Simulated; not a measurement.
The system is GdO.

```
Gd O
1.0
     0.00000    2.70000    2.70000
     2.70000    0.00000    2.70000
     2.70000    2.70000    0.00000
Gd O
1 1
Direct
  0.00000 0.00000 0.00000
  0.25000 0.25000 0.25000
```

The cell comes from a database or a generator and needn't be the stable form of this composition.

Base run:

* Program: an electronic-structure code
* Functional: RPBE
* Potentials or basis: built-in PAW
* Cutoff: 420 eV
* Density cutoff: 1680 eV
* k mesh: 9 × 9 × 9
* Occupations: fermi-dirac, width 0.05 eV
* Spin: collinear spin, ferromagnetic start
* Starting moments: [7.0, 0.0] μB

Its results: band gap on the k mesh none (metal or under the smearing width); pressure 2.1 GPa; net moment 7.65 μB per cell; site moments Gd +6.85; O -0.00 μB.

Question: After a change of settings the same cell gave: band gap on the k mesh none (metal or under the smearing width); pressure -1.8 GPa; net moment 7.96 μB per cell; site moments Gd +7.05; O +0.03 μB. Which change was it?
A. functional from RPBE to r2SCAN; cutoff from 420 eV to 500 eV; density cutoff from 1680 eV to 2000 eV; hubbard terms from none to Gd f U = 4 eV; hubbard projectors from none to ortho-atomic (the default)
B. functional from RPBE to LDA; hubbard terms from none to Gd f U = 5 eV; hubbard projectors from none to ortho-atomic (the default)
C. functional from RPBE to PBE; k mesh from 9 × 9 × 9 to 3 × 3 × 3
D. functional from RPBE to PBE

Answer: A.

Caveats: spin-orbit coupling is left out, which moves the levels of the heavy elements; a cell with one magnetic atom can't hold antiferromagnetic order, which such compounds often take; the PAW data sets come from PBE, with cores solved anew for the run's functional, which leaves a small shift of forces and pressure; the potentials were made for another functional, which shifts forces and pressure (some runs); without U or exact exchange the f levels are misplaced, which can close gaps and shift moments and volumes (some runs); the magnetic or orbital state may not be the lowest (some runs).

Not every run made on this cell is shown here.

Wall times with 2 atoms in the input: PBE single point (2 runs), 1.5 to 7.8 s each on 1 to 2 threads; RPBE band structure, 7.6 s on 2 threads; LDA+U band structure, 13 s on 2 threads; r2SCAN+U band structure, 16 s on 2 threads. They ran on Intel Xeon at 2.3 GHz or Intel Xeon at 2.7 GHz. Launch command of the longest: `dft run input.yaml --threads 2 --pin off --max-ram 5632MiB --backend cpu --events-out ev --progress --plain --runs-dir out`. Each time covers all that its run computed. The hosts were shared, so the times are rough. The program was a development build.
